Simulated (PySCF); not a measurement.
# AsBH₁₂N₂Si₂: NMR shifts at several levels of theory, part 2 of 2

PySCF 2.14.0. Atoms count from 0.

## (6) NMR shieldings: BLYP/pcSseg-1

What the job is given:

```
{"job": {"kind": "nmr", "xc": "BLYP", "basis": "pcSseg-1", "pop": false}, "charge": 0, "multiplicity": 1}
N      0.395984    -1.281667     1.507247
B     -0.031662     0.044867     1.315293
As     2.737751    -1.010330    -0.943458
N     -0.961581     0.436243     0.283002
Si    -1.374771     2.130788     0.058142
Si    -1.686333    -0.764913    -0.775068
H      1.043853    -1.519209     2.244818
H      0.098730    -2.085552     0.968487
H      0.425794     0.887825     2.056047
H      3.767110    -0.458268    -1.928933
H      1.782188     0.150593    -1.188000
H      3.397581    -0.301287     0.233438
H     -2.830166     2.367593     0.311681
H     -0.565769     2.961587     0.992661
H     -1.093936     2.549097    -1.350859
H     -2.683561    -0.074123    -1.645249
H     -2.371617    -1.829813     0.020105
H     -0.660081    -1.429997    -1.636210
```

Level: GIAO BLYP/pcSseg-1 NMR shielding, non-relativistic, gas phase.

The program printed:

```text
coarse grid: 65240 points
cycle   1  E = -2956.1001994399  dE = -7.871e-01  |g| = 1.104e+00  |ddm| = 3.708e+00
cycle   2  E = -2955.7441764360  dE =  3.560e-01  |g| = 1.578e+00  |ddm| = 1.982e+00
cycle   3  E = -2956.1879050267  dE = -4.437e-01  |g| = 4.736e-01  |ddm| = 1.811e+00
cycle   4  E = -2956.2347389971  dE = -4.683e-02  |g| = 1.088e-01  |ddm| = 4.018e-01
cycle   5  E = -2956.2357314785  dE = -9.925e-04  |g| = 7.233e-02  |ddm| = 1.283e-01
cycle   6  E = -2956.2368565359  dE = -1.125e-03  |g| = 1.329e-02  |ddm| = 5.153e-02
cycle   7  E = -2956.2368904236  dE = -3.389e-05  |g| = 2.942e-03  |ddm| = 1.752e-02
cycle   8  E = -2956.2368931763  dE = -2.753e-06  |g| = 6.126e-04  |ddm| = 4.713e-03
final grid: 134584 points
cycle   9  E = -2956.2368699287  dE = -6.838e-09  |g| = 8.496e-04  |ddm| = 3.343e-03
cycle  10  E = -2956.2368695187  dE =  4.100e-07  |g| = 1.509e-03  |ddm| = 2.750e-03
cycle  11  E = -2956.2368701590  dE = -6.403e-07  |g| = 3.250e-04  |ddm| = 1.619e-03
cycle  12  E = -2956.2368701841  dE = -2.519e-08  |g| = 5.078e-05  |ddm| = 2.920e-04
cycle  13  E = -2956.2368701846  dE = -4.766e-10  |g| = 8.678e-06  |ddm| = 4.674e-05
converged SCF energy = -2956.2368701846

GIAO shielding tensors (ppm)
atom      isotropic    diamagn.    paramagn.     s11        s22        s33       span
  0 N      166.602     318.721    -152.118     99.636    198.862    201.308    101.672
  1 B       65.234     197.791    -132.557     33.372     64.049     98.282     64.910
  2 As    1797.988    2876.465   -1078.476   1715.275   1824.971   1853.719    138.443
  3 N      204.158     328.508    -124.350    125.033    231.392    256.051    131.018
  4 Si     366.767     879.678    -512.911    309.330    346.297    444.673    135.343
  5 Si     387.807     881.507    -493.700    348.712    362.896    451.813    103.101
  6 H       28.519      31.335      -2.816     24.558     25.278     35.720     11.162
  7 H       28.577      34.046      -5.469     25.388     26.288     34.054      8.665
  8 H       27.013      32.503      -5.490     24.732     28.080     28.228      3.496
  9 H       29.035      28.978       0.057     22.226     23.304     41.574     19.348
 10 H       29.162      32.425      -3.262     21.666     25.484     40.338     18.672
 11 H       29.140      30.211      -1.071     21.991     25.797     39.633     17.641
 12 H       26.617      28.188      -1.571     23.037     24.689     32.124      9.087
 13 H       26.552      29.303      -2.751     23.559     25.367     30.732      7.173
 14 H       26.601      29.584      -2.983     23.247     25.173     31.384      8.137
 15 H       26.811      29.465      -2.654     23.356     25.740     31.336      7.981
 16 H       26.714      29.887      -3.172     23.786     24.523     31.835      8.049
 17 H       26.562      31.500      -4.938     22.401     26.922     30.364      7.963
```

Wall time 42 s (1 thread, shared host).

In short: δ N0 96.0, N3 58.4, B1 27.6, As2 30, H13 4.81, H17 4.80 ppm.

## (7) NMR shieldings: BP86/pcSseg-1

Settings changed since step 6:

```diff
@@ -1,2 +1,2 @@
-{"job": {"kind": "nmr", "xc": "BLYP", "basis": "pcSseg-1", "pop": false}, "charge": 0, "multiplicity": 1}
+{"job": {"kind": "nmr", "xc": "BP86", "basis": "pcSseg-1", "pop": false}, "charge": 0, "multiplicity": 1}
 N      0.395984    -1.281667     1.507247
```

With the program's defaults for keys left out, this is: GIAO BP86/pcSseg-1 NMR shielding, non-relativistic, gas phase.

The program printed:

```text
coarse grid: 65240 points
cycle   1  E = -2956.4769208715  dE = -7.954e-01  |g| = 1.043e+00  |ddm| = 3.689e+00
cycle   2  E = -2956.2024515300  dE =  2.745e-01  |g| = 1.420e+00  |ddm| = 1.749e+00
cycle   3  E = -2956.5500823103  dE = -3.476e-01  |g| = 4.437e-01  |ddm| = 1.582e+00
cycle   4  E = -2956.5915214205  dE = -4.144e-02  |g| = 1.030e-01  |ddm| = 3.794e-01
cycle   5  E = -2956.5925947180  dE = -1.073e-03  |g| = 6.234e-02  |ddm| = 1.152e-01
cycle   6  E = -2956.5934429549  dE = -8.482e-04  |g| = 1.139e-02  |ddm| = 4.495e-02
cycle   7  E = -2956.5934681860  dE = -2.523e-05  |g| = 2.576e-03  |ddm| = 1.436e-02
cycle   8  E = -2956.5934703063  dE = -2.120e-06  |g| = 5.422e-04  |ddm| = 3.977e-03
final grid: 134584 points
cycle   9  E = -2956.5934370163  dE =  4.381e-08  |g| = 7.558e-04  |ddm| = 3.133e-03
cycle  10  E = -2956.5934367502  dE =  2.661e-07  |g| = 1.353e-03  |ddm| = 2.356e-03
cycle  11  E = -2956.5934372089  dE = -4.586e-07  |g| = 2.828e-04  |ddm| = 1.397e-03
cycle  12  E = -2956.5934372284  dE = -1.956e-08  |g| = 4.462e-05  |ddm| = 2.606e-04
cycle  13  E = -2956.5934372288  dE = -3.820e-10  |g| = 7.577e-06  |ddm| = 4.046e-05
converged SCF energy = -2956.5934372288

GIAO shielding tensors (ppm)
atom      isotropic    diamagn.    paramagn.     s11        s22        s33       span
  0 N      168.726     319.807    -151.081     99.762    200.796    205.620    105.858
  1 B       68.515     198.137    -129.622     37.421     66.982    101.143     63.722
  2 As    1835.115    2877.505   -1042.390   1744.884   1865.430   1895.029    150.145
  3 N      209.103     328.495    -119.392    129.658    236.703    260.947    131.289
  4 Si     372.080     880.073    -507.993    313.824    350.193    452.224    138.400
  5 Si     393.864     881.901    -488.037    353.597    368.687    459.309    105.713
  6 H       28.344      31.225      -2.881     24.243     25.102     35.687     11.443
  7 H       28.400      33.908      -5.508     25.232     26.008     33.959      8.727
  8 H       26.820      32.297      -5.476     24.497     27.834     28.130      3.633
  9 H       28.842      28.704       0.138     21.905     22.986     41.634     19.729
 10 H       28.981      32.177      -3.196     21.371     25.209     40.363     18.992
 11 H       28.960      29.952      -0.992     21.700     25.516     39.665     17.965
 12 H       26.394      28.037      -1.644     22.768     24.434     31.978      9.211
 13 H       26.323      29.051      -2.728     23.288     25.106     30.577      7.289
 14 H       26.375      29.314      -2.939     22.969     24.923     31.233      8.264
 15 H       26.579      29.290      -2.711     23.072     25.492     31.173      8.100
 16 H       26.507      29.724      -3.218     23.544     24.260     31.715      8.171
 17 H       26.339      31.227      -4.887     22.109     26.715     30.195      8.086
```

Run time: 42 s. Hardware: 1 thread, shared host.

This run: δ N0 94.4, N3 54.0, B1 26.7, As2 28, H13 4.94, H17 4.93 ppm.

## (8) Shielding tensors: OPBE/pcSseg-1

Settings changed since step 7:

```diff
@@ -1,2 +1,2 @@
-{"job": {"kind": "nmr", "xc": "BP86", "basis": "pcSseg-1", "pop": false}, "charge": 0, "multiplicity": 1}
+{"job": {"kind": "nmr", "xc": "OPBE", "basis": "pcSseg-1", "pop": false}, "charge": 0, "multiplicity": 1}
 N      0.395984    -1.281667     1.507247
```

With the program's defaults for keys left out, this is: GIAO OPBE/pcSseg-1 NMR shielding, non-relativistic, gas phase.

The program printed:

```text
coarse grid: 65240 points
cycle   1  E = -2956.6407085839  dE = -8.418e-01  |g| = 8.337e-01  |ddm| = 3.700e+00
cycle   2  E = -2956.4644850143  dE =  1.762e-01  |g| = 1.099e+00  |ddm| = 1.551e+00
cycle   3  E = -2956.7038151556  dE = -2.393e-01  |g| = 3.237e-01  |ddm| = 1.291e+00
cycle   4  E = -2956.7260261362  dE = -2.221e-02  |g| = 9.340e-02  |ddm| = 2.985e-01
cycle   5  E = -2956.7273969987  dE = -1.371e-03  |g| = 4.160e-02  |ddm| = 9.192e-02
cycle   6  E = -2956.7277821491  dE = -3.852e-04  |g| = 8.007e-03  |ddm| = 3.200e-02
cycle   7  E = -2956.7277955143  dE = -1.337e-05  |g| = 1.887e-03  |ddm| = 9.248e-03
cycle   8  E = -2956.7277965973  dE = -1.083e-06  |g| = 3.798e-04  |ddm| = 2.794e-03
final grid: 134584 points
cycle   9  E = -2956.7277714431  dE = -1.043e-07  |g| = 5.554e-04  |ddm| = 3.201e-03
cycle  10  E = -2956.7277713318  dE =  1.114e-07  |g| = 8.548e-04  |ddm| = 1.490e-03
cycle  11  E = -2956.7277715424  dE = -2.106e-07  |g| = 1.408e-04  |ddm| = 8.378e-04
cycle  12  E = -2956.7277715471  dE = -4.728e-09  |g| = 3.006e-05  |ddm| = 1.337e-04
cycle  13  E = -2956.7277715473  dE = -1.992e-10  |g| = 7.667e-06  |ddm| = 2.820e-05
converged SCF energy = -2956.7277715473

GIAO shielding tensors (ppm)
atom      isotropic    diamagn.    paramagn.     s11        s22        s33       span
  0 N      173.917     319.854    -145.937    106.295    204.867    210.589    104.295
  1 B       75.510     198.574    -123.064     46.216     73.938    106.376     60.159
  2 As    1852.695    2880.037   -1027.342   1765.071   1883.975   1909.038    143.967
  3 N      218.595     329.015    -110.421    143.214    244.867    267.703    124.489
  4 Si     395.793     880.382    -484.589    342.278    374.466    470.636    128.358
  5 Si     415.269     882.274    -467.004    377.447    391.802    476.559     99.113
  6 H       28.239      31.331      -3.092     24.137     24.967     35.613     11.476
  7 H       28.275      33.927      -5.653     24.988     25.896     33.941      8.953
  8 H       26.821      32.044      -5.223     24.432     27.817     28.213      3.781
  9 H       28.827      28.742       0.086     21.869     23.032     41.581     19.713
 10 H       28.867      32.059      -3.193     21.234     25.059     40.307     19.073
 11 H       28.936      30.025      -1.088     21.662     25.497     39.650     17.988
 12 H       26.395      27.977      -1.583     22.799     24.425     31.961      9.161
 13 H       26.345      28.982      -2.637     23.241     25.133     30.661      7.419
 14 H       26.383      29.241      -2.858     23.006     24.908     31.237      8.231
 15 H       26.606      29.409      -2.802     23.036     25.542     31.241      8.204
 16 H       26.527      29.744      -3.217     23.562     24.288     31.730      8.168
 17 H       26.365      31.173      -4.808     22.166     26.687     30.243      8.077
```

It took 42 s on 1 thread, shared host.

Key values: δ N0 90.2, N3 45.5, B1 24.8, As2 24, H13 4.88, H17 4.86 ppm.

## (9) Comparing the runs: NMR shifts

Shifts (ppm) of some atoms, chosen among heavy atoms and hydrogens apart, with basis size and wall time:

```tsv
run	H14	H17	N0	N3	B1	Si4	Si5	functions	time
HF/pcSseg-1	4.31	4.31	74.1	30.7	33.1	-39.7	-53.5	200	19 s
LDA/pcSseg-1	5.14	5.17	105.9	63.7	28.7	-35.3	-62.2	200	35 s
PBE/pcSseg-1	4.91	4.94	96.7	55.4	26.7	-38.5	-60.8	200	43 s
BLYP/pcSseg-1	4.76	4.80	96.0	58.4	27.6	-43.3	-64.3	200	42 s
BP86/pcSseg-1	4.89	4.93	94.4	54.0	26.7	-38.2	-60.0	200	42 s
OPBE/pcSseg-1	4.85	4.86	90.2	45.5	24.8	-35.5	-55.0	200	42 s
```

## (10) Outcome

This closing draws on all 2 parts.

```
                                 quantity                                                                       value
                              point group                                                                          C1
     rotational constants (main isotopes)                                                        1.85, 0.53, 0.51 GHz
      ¹H shifts against TMS (HF/pcSseg-1)  4.44, 4.31, 4.31, 4.30, 4.22, 4.20, 4.11, 2.72, 2.57, 2.54, 2.49, 2.42 ppm
     ¹⁵N shifts against NH3 (HF/pcSseg-1)                                                              74.1, 30.7 ppm
¹¹B shifts against BF3·OEt2 (HF/pcSseg-1)                                                                    33.1 ppm
   ⁷⁵As shifts against AsH3 (HF/pcSseg-1)                                                                      27 ppm
    ²⁹Si shifts against TMS (HF/pcSseg-1)                                                            -39.7, -53.5 ppm
                 range of the shift of N3                                                            30.7 to 63.7 ppm
```

Single values in the summary come from the first run of each kind that ended normally (HF/pcSseg-1), which need not be the best level. The optimisation took 6 steps and gained 0.178 eV; among the close pairs (by a distance rule), B1–As2 changed most, from 3.472 to 3.726 Å. No frequency check was run at this level, so the end point may be a saddle. Shifts at one fixed geometry are not the observed spectrum, which averages over the motion. At HF/pcSseg-1: Shielding is most anisotropic at N3 (span 126 ppm, paramagnetic term -101 ppm). In ppm, N3 moves most: its shift spreads over 33.1 ppm, from 30.7 (HF/pcSseg-1) to 63.7 (LDA/pcSseg-1). Spin-orbit coupling is left out, which matters for shieldings and couplings at and beside the heavy atoms.
